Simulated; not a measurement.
# BeMo: what a guessed cell relaxes into

The task: take a trial cell of BeMo to zero force and stress.

Program: an electronic-structure code. Level of theory: DFT PBE, scalar-relativistic, plane waves, PAW. These are calculated values, not measurements.

### 1 The structure to begin with

It takes space group P4/mmm (No. 123, tetragonal). Conventional cell: a = 3.519 Å, b = 3.519 Å, c = 14.000 Å, α = 90.00°, β = 90.00°, γ = 90.00°. Be (site symmetry 4/mmm) is surrounded by 4 Mo at 2.49 Å. Around Mo (site symmetry 4/mmm) lie 4 Be at 2.49 Å.

As a file:

```
Be Mo
1.0
     3.51875    0.00000    0.00000
     0.00000    3.51875    0.00000
     0.00000    0.00000   14.00000
Be Mo
1 1
Direct
  0.00000 0.00000 0.50000
  0.50000 0.50000 0.50000
```

A structure generator made this guess: random sheet by layer group and Wyckoff sites. Its size is a rough estimate.

Only a and b are periodic; c spans vacuum, so the box's volume, pressure and space group aren't properties of the sheet.

### 2 Probe: one point on a coarse mesh

input.yaml

```yaml
crystal:
  lattice:
    - [3.518751, 0.0, 0.0]
    - [0.0, 3.518751, 0.0]
    - [0.0, 0.0, 14.0]
  atoms:
    - { symbol: Be, position: [0.0, 0.0, 0.5] }
    - { symbol: Mo, position: [0.5, 0.5, 0.5] }
  periodic: [true, true, false]
basis:
  ecutwfc: 420
kpoints:
  mp_grid: { grid: [6, 6, 1] }
hamiltonian:
  xc: pbe
scf:
  occupations: { method: gaussian, width: 0.1 }
  lower_state_search: "off"
output:
  forces: true
  stress: true
  eigenvalues: true
```

Run with:

```
$ dft run input.yaml --threads 1 --pin off --max-ram 2048MiB --backend cpu --events-out ev --progress --plain --runs-dir out
```

What it wrote (excerpt; [...] marks lines left out):

```text
[...]
SCF converged after 8 iterations
Free energy (F): -5043.493610 eV
[...]
E sigma→0 (E₀):  -5043.481849 eV
Entropy (-TS):   -0.023521 eV (-11.761 meV/atom)
Fermi energy:    -4.815870 eV
[...]
--- Forces (eV/Å), atoms counted from 1 ---
  atom   1  Be     0.00000000     0.00000000     0.00000000
  atom   2  Mo     0.00000000     0.00000000     0.00000000
[...]
--- 2D stress c σ (N/m, compression-positive) ---
       -8.101015       0.000000       0.000000
        0.000000      -8.101015       0.000000
        0.000000       0.000000       0.000000
  P = ½ c Tr σ = -8.1010 N/m
--- Band table (eV; the first three rows and the last of 10) ---
  k-point 0: bands = ["-65.4854", "-39.9401", "-39.2895", "-39.2895", "-9.3090", "-5.7662", "-5.0359", "-4.3749", "-4.1416", "-4.1416", "-3.7703", "-0.3413"]
[...]
```

It took 2.8 s on 1 thread of Arm Neoverse V1, shared host; peak memory 0.4 GiB.

Read-out: largest force 0.00 eV/Å, gap on this mesh none (metal). A guess like this is first relaxed loosely on the coarse mesh.

### 3 Rough relaxation on the coarse mesh

input.yaml, as its differences from that of step 2:

```diff
@@ -22 +22,6 @@
   eigenvalues: true
+relax:
+  adjacent_minimum: "off"
+  f_tol: 0.04
+  max_steps: 70
+  cell: { stress_2d_tol: 0.16 }
```

Run with:

```
$ dft run input.yaml --threads 1 --pin off --max-ram 2048MiB --backend cpu --events-out ev --progress --plain --runs-dir out
```

What it wrote:

```text
Warning: crystal.periodic: the lattice vector that does not repeat stood 0.000° off the slab's normal, 14.000 Å along it as the deck builds it. The run solves the slab on a vector along the normal, 23.800 Å long, with every atom where it was (on the deck's vector they left 14.00 Å outside them, and the widest stretch free of ions among them is 0.00 Å). A fractional position that the run reports is one of the run's cell, which starts as this one, and not of the deck's: it goes into a deck with that cell's vectors. The slab on that cell runs as it stands in a deck that lists each atom with its symbol and moment, types crystal.periodic and leaves out crystal.checkpoint, crystal.saddle_side, crystal.structure_sha256, crystal.space_group, crystal.setting, crystal.reduce_to_primitive, crystal.supercell, crystal.defects and each atom's wyckoff. Where those keys changed the vectors of the plane, lay the indices of each lattice_plane and lattice_line anew on these rows. Along the normal they count this vector already. An outside_sphere can name other atoms there (type this run's as sites). In the order of the run's atom list the slab is: crystal.lattice: [[3.518751, 0.0, 0.0], [0.0, 3.518751, 0.0], [0.0, 0.0, 23.8]]; position: [0.0, 0.0, 0.29411764705882354]; position: [0.5000000000000001, 0.5000000000000001, 0.29411764705882354];
Warning: RAYON_NUM_THREADS=1 ignored (pool sized by the plan → 1); use --threads N
crystal.periodic: the lattice vector that does not repeat stood 0.000° off the slab's normal, 14.000 Å along it as the deck builds it. The run solves the slab on a vector along the normal, 23.800 Å long, with every atom where it was (on the deck's vector they left 14.00 Å outside them, and the widest stretch free of ions among them is 0.00 Å). A fractional position that the run reports is one of the run's cell, which starts as this one, and not of the deck's: it goes into a deck with that cell's vectors. The slab on that cell runs as it stands in a deck that lists each atom with its symbol and moment, types crystal.periodic and leaves out crystal.checkpoint, crystal.saddle_side, crystal.structure_sha256, crystal.space_group, crystal.setting, crystal.reduce_to_primitive, crystal.supercell, crystal.defects and each atom's wyckoff. Where those keys changed the vectors of the plane, lay the indices of each lattice_plane and lattice_line anew on these rows. Along the normal they count this vector already. An outside_sphere can name other atoms there (type this run's as sites). In the order of the run's atom list the slab is: crystal.lattice: [[3.518751, 0.0, 0.0], [0.0, 3.518751, 0.0], [0.0, 0.0, 23.8]]; position: [0.0, 0.0, 0.29411764705882354]; position: [0.5000000000000001, 0.5000000000000001, 0.29411764705882354];
Engine: dft, aarch64-unknown-linux-gnu
Pseudopotentials: kind: paw
Pseudopotential: Be, paw, valence charge 2, recommended cutoff 420 eV (normal), Be.paw
Pseudopotential: Mo, paw, valence charge 14, recommended cutoff 420 eV (normal), Mo.paw
Functional definition: PBE
  parameter kappa = 0.804
  parameter beta = 0.06672455060314922
  exchange = pbe_x(kappa = kappa, mu = beta*pi^2/3)
  correlation = pbe_c(beta = beta)
Crystal: 2 atoms, lattice volume = 294.682 Å³
Basis set: ecut = 420 eV, 5723 PW (Γ), exchange–correlation on 48×48×320 points (8 copies of the dense FFT grid, shifted against one another)
Bands: 12, of which v1, the nominal top of the filled ones, is band 8 counted from 1 (7 counted from 0)
Symmetry: 16 space group operations
Space group: P4/mmm (ITA 123), of the structure as read, at distance tolerance 6.7e-5 Å
k-points: 10 of 36
Non-local potential: Be, projectors of the file, l = 0: 2, l = 1: 2, l = 2: 1
Non-local potential: Mo, projectors of the file, l = 0: 3, l = 1: 2, l = 2: 2, l = 3: 1
PAW form: soft (Blöchl's): semilocal exchange-correlation on the pseudo side does not see the compensation charge
PAW one-centre angular grid: Be, 110 points (default); XC on 64 Gauss nodes
PAW one-centre angular grid: Mo, 590 points (default); XC on 64 Gauss nodes
Initial density: superposition of atomic densities (neutral atoms: chi_scale 0, normalization atom), corrected by the library's trained network
Initial wavefunctions: pseudopotential atomic-orbital guess
Functional: x = pbe(κ = 0.804, μ = 0.2195149727645171), c = pbe(β = 0.06672455060314922)
SCF iter   1: F=—  HF=-5043.530028 eV  |F-HF|=—  |Δ(HF+E_count)|=         —  Δρ=6.99e-3  dr2=1.76e-1  ethr=1.77e-3  ⟨swp⟩=9.8  Hψ=1094  notcnv=0
preconditioner: auto → LDOS  [insulator: Δε(μ)=0.128 eV  Ē_g=3.232 eV  σ=0.100 eV  W_gap=0.60  n_scr=12 (ndim 8)  ℏωp=6.1 eV  f_vac=0.782  D(μ)=3.27/eV (n_scr^D=10)  ε∞_Penn≈4.6  β→1.0]
SCF iter   2: F=—  HF=-5043.523922 eV  |F-HF|=—  |Δ(HF+E_count)|=   6.11e-3  Δρ=7.84e-3  dr2=1.65e-1  ethr=1.10e-3  ⟨swp⟩=3.2  Hψ=322  notcnv=0  defer=1
SCF iter   3: F=—  HF=-5043.492352 eV  |F-HF|=—  |Δ(HF+E_count)|=   3.16e-2  Δρ=8.16e-4  dr2=3.87e-3  ethr=1.03e-3  ⟨swp⟩=3.4  Hψ=209  notcnv=0  defer=1
SCF iter   4: F=—  HF=-5043.493375 eV  |F-HF|=—  |Δ(HF+E_count)|=   1.02e-3  Δρ=3.97e-4  dr2=2.16e-4  ethr=2.42e-5  ⟨swp⟩=2.9  Hψ=228  notcnv=0  defer=1
SCF iter   5: F=—  HF=-5043.493443 eV  |F-HF|=—  |Δ(HF+E_count)|=   6.77e-5  Δρ=7.55e-5  dr2=3.14e-5  ethr=1.35e-6  ⟨swp⟩=3.1  Hψ=236  notcnv=0  defer=1
SCF iter   6: F=—  HF=-5043.493608 eV  |F-HF|=—  |Δ(HF+E_count)|=   1.65e-4  Δρ=2.04e-5  dr2=2.56e-6  ethr=1.96e-7  ⟨swp⟩=2.4  Hψ=164  notcnv=0  defer=1
SCF iter   7: F=—  HF=-5043.493609 eV  |F-HF|=—  |Δ(HF+E_count)|=   1.93e-6  Δρ=8.50e-6  dr2=4.63e-7  ethr=1.60e-8  ⟨swp⟩=2.6  Hψ=196  notcnv=0  defer=1
iter 8 did not close the SCF: its close was put off until two iterations running show no level that it waits for move by more than its bar (scf_convergence_deferred on its scf_iter line)
SCF iter   8: F=-5043.493610 eV  HF=-5043.493610 eV  |F-HF|=3.27e-8  |Δ(HF+E_count)|=   3.71e-8  Δρ=2.59e-6  dr2=1.62e-8  ethr=6.25e-10  ⟨swp⟩=11.3  Hψ=752  notcnv=0
iter 9 did not close the SCF: its close was put off until two iterations running show no level that it waits for move by more than its bar (scf_convergence_deferred on its scf_iter line)
SCF iter   9: F=-5043.493610 eV  HF=-5043.493610 eV  |F-HF|=3.99e-10  |Δ(HF+E_count)|=   3.30e-8  Δρ=1.42e-6  dr2=1.01e-8  ethr=1.01e-10  ⟨swp⟩=2.7  Hψ=388  notcnv=0
SCF iter  10: F=-5043.493610 eV  HF=-5043.493610 eV  |F-HF|=5.39e-10  |Δ(HF+E_count)|=   4.94e-9  Δρ=2.04e-7  dr2=5.68e-11  ethr=6.33e-11  ⟨swp⟩=2.9  Hψ=453  notcnv=0
SCF 1 converged in 10 iterations: F = -5043.493610 eV  dr2 = 5.68e-11
relax step   1: F+E_penalty+E_count = -5043.49360956 eV  Δ(F+E_penalty+E_count) = +0.000e0 eV  max|allowed force component| = 4.110e-28 eV/Å  Δτ_max = 0.0000 Å  P = -8.101 N/m  Ω = 294.682 Å³  fix = [c, alpha, beta]  reactions: c +0.000 N/m  (10 SCF iters, dr2 threshold 1.00e-7 eV, accepted)
Crystal: 2 atoms, lattice volume = 266.651 Å³
Basis set: ecut = 420 eV, 5215 PW (Γ), exchange–correlation on 48×48×320 points (8 copies of the dense FFT grid, shifted against one another)
Initial density: handed on by an earlier stage of this run
Initial wavefunctions: those handed on with the density
iter 1 solved again at ethr=2.46e-3 eV; its pass at ethr=3.10e-3 eV (dr2=3.93e-1 eV) is discarded
SCF iter   1: F=—  HF=-5044.092548 eV  |F-HF|=—  |Δ(HF+E_count)|=         —  Δρ=8.85e-3  dr2=3.97e-1  ethr=2.46e-3  ⟨swp⟩=1.1  Hψ=1113  notcnv=0
preconditioner: auto → LDOS  [insulator: Δε(μ)=0.178 eV  Ē_g=3.693 eV  σ=0.100 eV  W_gap=0.72  n_scr=12 (ndim 8)  ℏωp=6.4 eV  f_vac=0.779  D(μ)=2.77/eV (n_scr^D=10)  ε∞_Penn≈4.0  β→1.0]
SCF iter   2: F=—  HF=-5044.058368 eV  |F-HF|=—  |Δ(HF+E_count)|=   3.42e-2  Δρ=8.69e-3  dr2=3.02e-1  ethr=2.46e-3  ⟨swp⟩=2.9  Hψ=243  notcnv=0
SCF iter   3: F=—  HF=-5044.007243 eV  |F-HF|=—  |Δ(HF+E_count)|=   5.11e-2  Δρ=1.03e-3  dr2=3.19e-3  ethr=1.88e-3  ⟨swp⟩=3.0  Hψ=278  notcnv=0
SCF iter   4: F=—  HF=-5044.006266 eV  |F-HF|=—  |Δ(HF+E_count)|=   9.77e-4  Δρ=2.48e-4  dr2=1.36e-4  ethr=1.99e-5  ⟨swp⟩=3.5  Hψ=231  notcnv=0
SCF iter   5: F=—  HF=-5044.006370 eV  |F-HF|=—  |Δ(HF+E_count)|=   1.03e-4  Δρ=6.96e-5  dr2=5.98e-6  ethr=8.52e-7  ⟨swp⟩=3.0  Hψ=222  notcnv=0
SCF iter   6: F=—  HF=-5044.006379 eV  |F-HF|=—  |Δ(HF+E_count)|=   9.46e-6  Δρ=1.97e-5  dr2=8.04e-7  ethr=3.74e-8  ⟨swp⟩=3.2  Hψ=237  notcnv=0
SCF iter   7: F=-5044.006380 eV  HF=-5044.006380 eV  |F-HF|=1.38e-8  |Δ(HF+E_count)|=   5.29e-7  Δρ=4.77e-6  dr2=8.55e-8  ethr=1.25e-9  ⟨swp⟩=11.8  Hψ=808  notcnv=0
SCF 2 converged in 7 iterations: F = -5044.006380 eV  dr2 = 8.55e-8
relax step   2: F+E_penalty+E_count = -5044.00637972 eV  Δ(F+E_penalty+E_count) = -5.128e-1 eV  max|allowed force component| = 7.879e-23 eV/Å  Δτ_max = 0.0000 Å  P = -5.520 N/m  Ω = 266.651 Å³  energy of the carried Pulay correction = +4.710e-4 eV  fix = [c, alpha, beta]  reactions: c +0.000 N/m  (7 SCF iters, dr2 threshold 2.00e-7 eV, accepted)
Crystal: 2 atoms, lattice volume = 240.021 Å³
Basis set: ecut = 420 eV, 4743 PW (Γ), exchange–correlation on 48×48×320 points (8 copies of the dense FFT grid, shifted against one another)
iter 1 solved again at ethr=1.82e-3 eV; its pass at ethr=3.10e-3 eV (dr2=2.92e-1 eV) is discarded
SCF iter   1: F=—  HF=-5044.311152 eV  |F-HF|=—  |Δ(HF+E_count)|=         —  Δρ=8.20e-3  dr2=2.94e-1  ethr=1.82e-3  ⟨swp⟩=1.1  Hψ=1186  notcnv=0
preconditioner: auto → LDOS  [metal: Δε(μ)=0.052 eV  Ē_g=4.195 eV  σ=0.100 eV  W_gap=0.28  n_scr=12 (ndim 8)  ℏωp=6.8 eV  f_vac=0.781  D(μ)=2.67/eV (n_scr^D=10)  β→1.0]
SCF iter   2: F=—  HF=-5044.240403 eV  |F-HF|=—  |Δ(HF+E_count)|=   7.07e-2  Δρ=3.53e-3  dr2=1.68e-2  ethr=1.82e-3  ⟨swp⟩=2.6  Hψ=222  notcnv=0
SCF iter   3: F=—  HF=-5044.243899 eV  |F-HF|=—  |Δ(HF+E_count)|=   3.50e-3  Δρ=1.36e-3  dr2=5.45e-3  ethr=1.05e-4  ⟨swp⟩=3.4  Hψ=329  notcnv=0  defer=1
SCF iter   4: F=—  HF=-5044.242788 eV  |F-HF|=—  |Δ(HF+E_count)|=   1.11e-3  Δρ=3.66e-4  dr2=4.23e-4  ethr=3.40e-5  ⟨swp⟩=2.9  Hψ=211  notcnv=0  defer=1
SCF iter   5: F=—  HF=-5044.242755 eV  |F-HF|=—  |Δ(HF+E_count)|=   3.30e-5  Δρ=6.99e-5  dr2=2.77e-5  ethr=2.64e-6  ⟨swp⟩=3.6  Hψ=220  notcnv=0  defer=1
SCF iter   6: F=—  HF=-5044.242779 eV  |F-HF|=—  |Δ(HF+E_count)|=   2.42e-5  Δρ=2.02e-5  dr2=1.42e-6  ethr=1.73e-7  ⟨swp⟩=2.6  Hψ=182  notcnv=0  defer=1
iter 7 did not close the SCF: its close was put off until two iterations running show no level that it waits for move by more than its bar (scf_convergence_deferred on its scf_iter line)
SCF iter   7: F=-5044.242781 eV  HF=-5044.242781 eV  |F-HF|=1.15e-8  |Δ(HF+E_count)|=   1.71e-6  Δρ=6.07e-6  dr2=1.96e-7  ethr=1.25e-9  ⟨swp⟩=12.7  Hψ=813  notcnv=0
iter 8 did not close the SCF: its close was put off until two iterations running show no level that it waits for move by more than its bar (scf_convergence_deferred on its scf_iter line)
SCF iter   8: F=-5044.242781 eV  HF=-5044.242781 eV  |F-HF|=1.38e-8  |Δ(HF+E_count)|=   7.55e-8  Δρ=1.07e-6  dr2=1.96e-9  ethr=1.23e-9  ⟨swp⟩=4.6  Hψ=482  notcnv=0
SCF iter   9: F=-5044.242781 eV  HF=-5044.242781 eV  |F-HF|=3.40e-10  |Δ(HF+E_count)|=   1.41e-8  Δρ=1.73e-7  dr2=9.40e-11  ethr=1.23e-11  ⟨swp⟩=2.9  Hψ=460  notcnv=0
SCF 3 converged in 9 iterations: F = -5044.242781 eV  dr2 = 9.40e-11
relax step   3: F+E_penalty+E_count = -5044.24278107 eV  Δ(F+E_penalty+E_count) = -2.364e-1 eV  max|allowed force component| = 6.469e-29 eV/Å  Δτ_max = 0.0000 Å  P = -0.710 N/m  Ω = 240.021 Å³  energy of the carried Pulay correction = +9.645e-4 eV  fix = [c, alpha, beta]  reactions: c +0.000 N/m  (9 SCF iters, dr2 threshold 2.00e-7 eV, accepted)
Crystal: 2 atoms, lattice volume = 237.008 Å³
Basis set: ecut = 420 eV, 4679 PW (Γ), exchange–correlation on 48×48×320 points (8 copies of the dense FFT grid, shifted against one another)
iter 1 solved again at ethr=3.05e-5 eV; its pass at ethr=3.10e-3 eV (dr2=4.88e-3 eV) is discarded
SCF iter   1: F=—  HF=-5044.246488 eV  |F-HF|=—  |Δ(HF+E_count)|=         —  Δρ=1.04e-3  dr2=4.61e-3  ethr=3.05e-5  ⟨swp⟩=2.2  Hψ=1032  notcnv=0
preconditioner: auto → LDOS  [metal: Δε(μ)=0.058 eV  Ē_g=4.151 eV  σ=0.100 eV  W_gap=0.31  n_scr=12 (ndim 8)  ℏωp=6.8 eV  f_vac=0.782  D(μ)=2.22/eV (n_scr^D=8)  β→1.0]
SCF iter   2: F=—  HF=-5044.245206 eV  |F-HF|=—  |Δ(HF+E_count)|=   1.28e-3  Δρ=5.10e-4  dr2=3.21e-4  ethr=2.88e-5  ⟨swp⟩=2.3  Hψ=187  notcnv=0
SCF iter   3: F=—  HF=-5044.245310 eV  |F-HF|=—  |Δ(HF+E_count)|=   1.04e-4  Δρ=1.38e-4  dr2=6.40e-5  ethr=2.01e-6  ⟨swp⟩=3.1  Hψ=228  notcnv=0
SCF iter   4: F=—  HF=-5044.245326 eV  |F-HF|=—  |Δ(HF+E_count)|=   1.56e-5  Δρ=5.09e-5  dr2=1.10e-5  ethr=4.00e-7  ⟨swp⟩=2.4  Hψ=172  notcnv=0
SCF iter   5: F=—  HF=-5044.245324 eV  |F-HF|=—  |Δ(HF+E_count)|=   1.82e-6  Δρ=7.31e-6  dr2=4.40e-7  ethr=6.89e-8  ⟨swp⟩=2.8  Hψ=189  notcnv=0
SCF iter   6: F=-5044.245324 eV  HF=-5044.245324 eV  |F-HF|=2.72e-8  |Δ(HF+E_count)|=   1.00e-8  Δρ=1.75e-6  dr2=2.34e-8  ethr=1.25e-9  ⟨swp⟩=10.8  Hψ=781  notcnv=0
SCF 4 converged in 6 iterations: F = -5044.245324 eV  dr2 = 2.34e-8
relax step   4: F+E_penalty+E_count = -5044.24532391 eV  Δ(F+E_penalty+E_count) = -2.543e-3 eV  max|allowed force component| = 1.022e-28 eV/Å  Δτ_max = 0.0000 Å  P = +0.093 N/m  Ω = 237.008 Å³  energy of the carried Pulay correction = +1.023e-3 eV  fix = [c, alpha, beta]  reactions: c +0.000 N/m  (6 SCF iters, dr2 threshold 2.00e-7 eV, accepted)
Initial wavefunctions: pseudopotential atomic-orbital guess (no wavefunctions were taken with the density)
iter 1 solved again at ethr=8.47e-7 eV; its pass at ethr=3.10e-3 eV (dr2=1.35e-4 eV) is discarded
SCF iter   1: F=—  HF=-5044.244568 eV  |F-HF|=—  |Δ(HF+E_count)|=         —  Δρ=9.37e-5  dr2=2.65e-6  ethr=8.47e-7  ⟨swp⟩=5.1  Hψ=1640  notcnv=0
preconditioner: auto → LDOS  [metal: Δε(μ)=0.187 eV  Ē_g=4.160 eV  σ=0.100 eV  W_gap=0.50  n_scr=12 (ndim 8)  ℏωp=6.8 eV  f_vac=0.781  D(μ)=2.43/eV (n_scr^D=10)  β→1.0]
SCF iter   2: F=—  HF=-5044.244580 eV  |F-HF|=—  |Δ(HF+E_count)|=   1.19e-5  Δρ=1.27e-5  dr2=2.31e-7  ethr=1.66e-8  ⟨swp⟩=2.9  Hψ=229  notcnv=0
SCF iter   3: F=—  HF=-5044.244594 eV  |F-HF|=—  |Δ(HF+E_count)|=   1.32e-5  Δρ=4.31e-6  dr2=5.81e-8  ethr=1.44e-9  ⟨swp⟩=3.3  Hψ=246  notcnv=0
SCF iter   4: F=—  HF=-5044.244594 eV  |F-HF|=—  |Δ(HF+E_count)|=   3.00e-8  Δρ=8.47e-7  dr2=2.42e-9  ethr=3.63e-10  ⟨swp⟩=3.2  Hψ=221  notcnv=0
SCF iter   5: F=—  HF=-5044.244594 eV  |F-HF|=—  |Δ(HF+E_count)|=   1.12e-9  Δρ=2.12e-7  dr2=2.24e-10  ethr=1.51e-11  ⟨swp⟩=2.6  Hψ=221  notcnv=0
SCF iter   6: F=-5044.244594 eV  HF=-5044.244594 eV  |F-HF|=8.73e-11  |Δ(HF+E_count)|=  6.25e-10  Δρ=3.82e-8  dr2=3.14e-12  ethr=1.28e-12  ⟨swp⟩=10.6  Hψ=705  notcnv=0
SCF 5 converged in 6 iterations: F = -5044.244594 eV  dr2 = 3.14e-12
relax step   5: F+E_penalty+E_count = -5044.24459363 eV  Δ(F+E_penalty+E_count) = +7.303e-4 eV  max|allowed force component| = 5.246e-29 eV/Å  Δτ_max = 0.0000 Å  P = +0.089 N/m  Ω = 237.008 Å³  fix = [c, alpha, beta]  reactions: c +0.000 N/m  stress off target by 8.93e-2 N/m on what of the cell is left free  SCF on the basis re-selected at this cell (its energy is not comparable with the rows above)  (6 SCF iters)
basis re-selected at this cell: Δ(F+E_penalty+E_count) = +7.303e-4 eV, ΔP = -0.003 N/m vs the last step (what re-selecting the basis moved, of the pressure what is left beyond the Pulay correction that the steps carried, after the strain that the cell walked since its last selection, with what the two solves' SCF thresholds leave and, on support functions, any second-order correction that the steps lacked; it is no measure of the basis error at this ecutwfc). This SCF's stress stands 8.93e-2 N/m from its target on what of the cell is left free (relax.cell.stress_2d_tol is 1.60e-1 N/m) and its largest allowed force component is 5.25e-29 eV/Å (relax.f_tol is 4.00e-2 eV/Å): within both
SCF converged after 6 iterations
Free energy (F): -5044.244594 eV
Harris-Foulkes:  -5044.244594 eV  (|F-HF|=8.73e-11)
Internal energy: -5044.232466 eV  (E = F + TS)
E sigma→0 (E₀):  -5044.238530 eV
Entropy (-TS):   -0.012127 eV (-6.064 meV/atom)
Fermi energy:    -5.015466 eV
--- Per-component energies (eV) ---
  E_band       = -421.407317
  E_kinetic    = 458.103945
  E_local      = -13611.802987  (includes V_loc(G=0)·N_el)
  E_nonlocal   = 151.299194
  E_hartree    = 6485.871550
  E_xc         = -199.245403
  E_vxc        = -244.273370  (∫ρ·V_xc dr)
  E_paw        = -3261.789617  (= ΣΔE_a)
  E_vpaw       = -146.477085  (= ΣTr[D̂ρ^β])
  E_aug_tail   = 0.000036  (compensation charges beyond the density's cutoff)
  E_ewald      = 4933.330815
  E_smearing   = -0.012127  (= −TS)
  E_closure    = -0.000000  (closes the sum)
  Σ components = -5044.244594   (vs F -5044.244594, Δ=0.00e0)
--- Forces (eV/Å), atoms counted from 1 ---
  atom   1  Be     0.00000000     0.00000000     0.00000000
  atom   2  Mo    -0.00000000    -0.00000000     0.00000000
  max |Σ_I F_I| component: 9.70e-29 eV/Å
--- 2D stress c σ (N/m, compression-positive) ---
        0.089340       0.000000       0.000000
        0.000000       0.089340       0.000000
        0.000000       0.000000       0.000000
  P = ½ c Tr σ = 0.0893 N/m
--- Band table (eV; the first three rows and the last of 10) ---
  k-point 0: bands = ["-65.4581", "-39.9166", "-39.2592", "-39.2592", "-10.2185", "-6.8095", "-5.4635", "-5.0542", "-3.9132", "-3.9132", "-3.5134", "-0.3534"]
  k-point 1: bands = ["-65.4533", "-39.9105", "-39.3234", "-39.2516", "-9.7687", "-6.6273", "-5.7773", "-5.2912", "-4.5728", "-3.8483", "-3.0883", "0.0257"]
  k-point 2: bands = ["-65.4438", "-39.8983", "-39.4499", "-39.2361", "-8.8447", "-6.6036", "-6.1609", "-5.8668", "-4.8287", "-3.7141", "-1.6467", "-0.6052"]
  k-point 9: bands = ["-65.4188", "-39.8696", "-39.4931", "-39.4931", "-8.4986", "-5.6342", "-5.6342", "-4.1645", "-3.4357", "-3.4357", "-1.7233", "-0.4959"]
--- Relaxed structure (4 steps of the walk, 4 accepted, 1 SCFs on fresh bases) ---
  F+E_penalty+E_count = -5044.24459363 eV   max|allowed force component| = 5.246e-29 eV/Å   (the final SCF, on the basis selected at the relaxed cell)
  cell:  # Å, volume = 237.0079 Å³
    - [3.155679882258991, -6.110296182921189e-34, 0.0]
    - [-6.110296182921189e-34, 3.155679882258991, 0.0]
    - [0.0, 0.0, 23.8]
  atoms:
    - { symbol: Be, position: [1.1384536574315782e-32, -8.757334380919758e-34, 0.2941176470588235] }
    - { symbol: Mo, position: [0.5000000000000001, 0.5000000000000001, 0.2941176470588235] }
```

Wall time 16 s (1 thread of Arm Neoverse V1, shared host); peak memory 0.42 GiB.

The steps of the relaxation:

```tsv
step	energy from step 1 (eV/cell)	largest force component (eV/Å)	area (Å²)
1	0.0000	0.0000	12.382
2	-0.5128	0.0000	11.204
3	-0.7492	0.0000	10.085
4	-0.7517	0.0000	9.958
5	-0.7510	0.0000	9.958
```

Step 1 is the start. The plane-wave basis is chosen anew at step 5, where the geometry repeats and the energy can jump. The program itself set the box along c to 23.8 Å, to cut off the images.

```tsv
	before	after
a (Å)	3.519	3.156
b (Å)	3.519	3.156
γ (°)	90.0	90.0
area (Å²/atom)	6.19	4.98
thickness between outermost nuclei (Å)	0.00	0.00
shortest distance (Å)	2.488	2.231
layer group	p4/mmm (No. 61)	p4/mmm (No. 61)
```

(Part 1 of 2 ends here.)
